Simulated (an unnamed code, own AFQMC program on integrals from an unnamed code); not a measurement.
# TiN (quartet): AFQMC on the coupled-cluster ladder, def2-TZVP, part 2 of 2

unnamed code, Gaussian basis, and an in-house AFQMC program on its integrals; all values are calculated; def2-TZVP, frozen cores. The steps go on from the part before.

## 12. Phaseless AFQMC, CISD trial on UHF

It reads the integrals that the CCSD(T) run on this determinant wrote.

Run with:

```console
afqmc ham --method phaseless --trial cisd --walkers 1800 --populations 20 --least-time 60 --time-step 0.005 --steps-per-block 50 --equilibration-blocks 40 --max-blocks 4000 --target-error 0.00018 --factor-cut 1e-05 --start spin_pure --seed 6109 --release-times 0.24,0.6,1.2,2,3,4.2 --release-step 0.04 --release-every 3 --taylor-order 6
```

What it wrote:

```text
orbitals 66  electrons 6 3  factors 517 of 601
reference energy -902.75452452 Eh
CCSD correlation -0.26342492 Eh in 14 cycles, weight of the determinant in the CISD state 0.8713
energy of the start -903.017356 Eh
 block  time / (1/Eh)  mean weight  energy / Eh
     1     0.250  0.9996  -903.018340
     2     0.500  1.0002  -903.023068
     3     0.750  0.9994  -903.027020
     4     1.000  1.0002  -903.031441
     5     1.250  0.9998  -903.034671
     6     1.500  0.9994  -903.033758
     7     1.750  1.0002  -903.033038
     8     2.000  0.9996  -903.035440
     9     2.250  1.0002  -903.037543
    10     2.500  0.9998  -903.038075
    19     4.750  0.9999  -903.036028
    28     7.000  0.9996  -903.038348
    37     9.250  0.9997  -903.036643
    46    11.500  0.9998  -903.036835
    55    13.750  1.0007  -903.038130
    64    16.000  0.9996  -903.040059
    73    18.250  1.0003  -903.040192
    82    20.500  0.9999  -903.039135
    91    22.750  1.0006  -903.042143
   100    25.000  1.0006  -903.037889
   109    27.250  0.9996  -903.037503
   118    29.500  1.0006  -903.037861
   127    31.750  1.0007  -903.034383
   136    34.000  0.9998  -903.039383
   145    36.250  0.9995  -903.040997
   154    38.500  1.0006  -903.025447
   163    40.750  1.0004  -903.036376
   172    43.000  0.9998  -903.039120
   181    45.250  1.0001  -903.037637
   190    47.500  1.0004  -903.033043
   199    49.750  0.9995  -903.037054
   208    52.000  0.9998  -903.034606
   217    54.250  1.0005  -903.036576
   226    56.500  1.0005  -903.038347
   235    58.750  0.9996  -903.037475
   244    61.000  0.9990  -903.034736
   253    63.250  0.9998  -903.041202
   262    65.500  1.0000  -903.041166
   271    67.750  0.9997  -903.037126
   280    70.000  0.9998  -903.037117
   289    72.250  0.9993  -903.041312
   298    74.500  1.0008  -903.034152
   307    76.750  1.0003  -903.037075
   316    79.000  0.9992  -903.039221
   325    81.250  1.0006  -903.039091
   334    83.500  1.0004  -903.038821
   343    85.750  1.0000  -903.033523
   352    88.000  1.0001  -903.036360
   361    90.250  0.9995  -903.034551
   370    92.500  1.0001  -903.037049
   379    94.750  0.9997  -903.036122
error from the spread of 20 populations
released: time / (1/Eh)  energy / Eh  error  mean overlap
  0.24  -903.038240  0.000517  0.9963
  0.60  -903.038783  0.000314  0.9944
  1.20  -903.039466  0.000211  0.9873
  2.00  -903.039732  0.000307  0.9838
  3.00  -903.039455  0.000426  0.9764
  4.20  -903.041707  0.000710  0.9612
energy -903.037830 +/- 0.000149 Eh
```

Energy -24572.9112 ± 0.0041 eV. Caveats: constraint bias not in the error.

## 13. Phaseless AFQMC, single-determinant trial on UHF

It reads the integrals that the CCSD(T) run on this determinant wrote.

Run with:

```console
afqmc ham --method phaseless --trial hf --walkers 1800 --populations 20 --least-time 40 --time-step 0.005 --steps-per-block 20 --equilibration-blocks 160 --max-blocks 4000 --target-error 0.0009000000000000001 --factor-cut 1e-05 --start spin_pure --seed 8378 --taylor-order 6
```

What it wrote:

```text
orbitals 66  electrons 6 3  factors 517 of 601
reference energy -902.75452452 Eh
CCSD correlation -0.26342492 Eh in 14 cycles, weight of the determinant in the CISD state 0.8713
energy of the start -902.754772 Eh
 block  time / (1/Eh)  mean weight  energy / Eh
     1     0.100  1.0017  -902.828261
     2     0.200  1.0019  -902.875909
     3     0.300  1.0020  -902.907672
     4     0.400  1.0016  -902.931248
     5     0.500  1.0012  -902.948699
     6     0.600  1.0016  -902.959618
     7     0.700  1.0013  -902.973045
     8     0.800  1.0016  -902.985908
     9     0.900  1.0011  -902.998195
    10     1.000  1.0006  -902.999698
    15     1.500  1.0000  -903.013170
    29     2.900  0.9998  -903.032320
    43     4.300  0.9999  -903.038467
    57     5.700  0.9994  -903.023322
    71     7.100  0.9995  -903.050177
    85     8.500  0.9995  -903.042971
    99     9.900  0.9995  -903.041495
   113    11.300  1.0001  -903.043127
   127    12.700  1.0002  -903.042216
   141    14.100  0.9998  -903.027884
   155    15.500  1.0004  -903.054532
   169    16.900  0.9995  -903.035255
   183    18.300  0.9990  -903.034569
   197    19.700  1.0002  -903.034005
   211    21.100  0.9998  -903.041897
   225    22.500  1.0001  -903.041146
   239    23.900  1.0006  -903.027391
   253    25.300  0.9995  -903.039558
   267    26.700  0.9989  -903.039872
   281    28.100  0.9995  -903.038221
   295    29.500  1.0011  -903.039579
   309    30.900  1.0001  -903.036049
   323    32.300  1.0000  -903.035780
   337    33.700  1.0001  -903.024310
   351    35.100  0.9998  -903.030238
   365    36.500  1.0001  -903.035319
   379    37.900  0.9991  -903.035580
   393    39.300  1.0001  -903.022557
   407    40.700  1.0007  -903.039369
   421    42.100  0.9995  -903.013930
   435    43.500  1.0006  -903.022115
   449    44.900  1.0003  -903.045363
   463    46.300  1.0005  -903.041482
   477    47.700  1.0003  -903.030730
   491    49.100  1.0004  -903.039324
   505    50.500  0.9998  -903.035304
   519    51.900  0.9999  -903.034453
   533    53.300  0.9998  -903.028248
   547    54.700  1.0006  -903.037115
   561    56.100  1.0003  -903.030042
   575    57.500  0.9997  -903.040610
   589    58.900  0.9998  -903.024492
error from the spread of 20 populations
energy -903.033464 +/- 0.000886 Eh
```

Hardware: 1 × NVIDIA H100 80GB HBM3 with 2 threads of AMD EPYC 7R13 (Zen 3), shared host.

Energy -24572.7924 ± 0.0241 eV. Caveats: constraint bias not in the error.

## 14. Free-projection AFQMC, CISD trial on UHF

It reads the integrals that the CCSD(T) run on this determinant wrote.

Run with:

```console
afqmc ham --method free --trial cisd --walkers 1800 --time-step 0.03 --max-blocks 4000 --target-error 0.00036 --factor-cut 1e-05 --seed 5795 --times 0,0.3,0.6,1.2,1.8,2.4,3.6,4.8,6 --taylor-order 8
```

What it wrote:

```text
orbitals 66  electrons 6 3  factors 517 of 601
reference energy -902.75452452 Eh
CCSD correlation -0.26342492 Eh in 14 cycles, weight of the determinant in the CISD state 0.8713
repeat  energy at the last time / Eh  error
    10  -903.042480  0.001493
    20  -903.041233  0.001658
    30  -903.039115  0.001357
    40  -903.039137  0.001070
    50  -903.040299  0.001069
time / (1/Eh)  energy / Eh  error  mean overlap
  0.00  -903.017951  0.000065  1.1476
  0.30  -903.030210  0.000087  1.1474
  0.60  -903.034320  0.000104  1.1499
  1.20  -903.036970  0.000155  1.1603
  1.80  -903.038491  0.000158  1.1703
  2.40  -903.039333  0.000242  1.1753
  3.60  -903.039592  0.000340  1.1896
  4.80  -903.039557  0.000518  1.2057
  6.00  -903.040337  0.000979  1.2127
energy -903.040337 +/- 0.000979 Eh
```

Energy -24572.9794 ± 0.0266 eV. Caveats: remainder of the start not in the error; error above the target.

## 15. AFQMC on the ladder

On the UHF determinant, counted from CCSDT(Q) (a yardstick, not exact):

```
                                                              level  energy (eV)  from CCSDT(Q) (meV)  statistical error (meV)
                                                                 HF  -24565.2021              +7781.9                                  
                                                                MP2  -24572.3049               +679.1                                  
                                                               CCSD  -24572.3702               +613.8                                  
                                                            CCSD(T)  -24572.9351                +48.9                                  
                                                           CCSDT(Q)  -24572.9840                  0.0                                  
              Phaseless AFQMC, CISD trial, step 0.005, 1800 walkers  -24572.9112                +72.8                      4.1
Phaseless AFQMC, single-determinant trial, step 0.005, 1800 walkers  -24572.7924               +191.6                     24.1
         Free-projection AFQMC, CISD trial, step 0.03, 1800 walkers  -24572.9794                 +4.6                     26.6
```

The functionals' totals stand on their own zeros and serve differences with other points: PBE -24593.535 eV; r2SCAN -24599.614 eV; PBE0 -24593.858 eV; B3LYP -24601.495 eV; wB97M-V -24598.788 eV; B2PLYP -24593.088 eV.

## 16. Results

What follows sums up all 2 parts.

```
                                                      quantity              value
                                  CCSD(T) on UHF from CCSDT(Q)          +48.9 meV
              Phaseless AFQMC, CISD trial on UHF from CCSDT(Q)    +72.8 ± 4.1 meV
Phaseless AFQMC, single-determinant trial on UHF from CCSDT(Q)  +191.6 ± 24.1 meV
        Free-projection AFQMC, CISD trial on UHF from CCSDT(Q)    +4.6 ± 26.6 meV
```

**Reading.** On UHF the phaseless walk with the CISD trial lies +72.8 meV from CCSDT(Q), 18 times its error bar. A single-determinant trial moves the result by +118.8 meV. Free projection has no constraint; at the last time it gives +4.6 ± 26.6 meV, and from a start that isn't spin pure other spins can mix in. Error bars are statistical and leave out the constraint, the time step and what remains of the start.
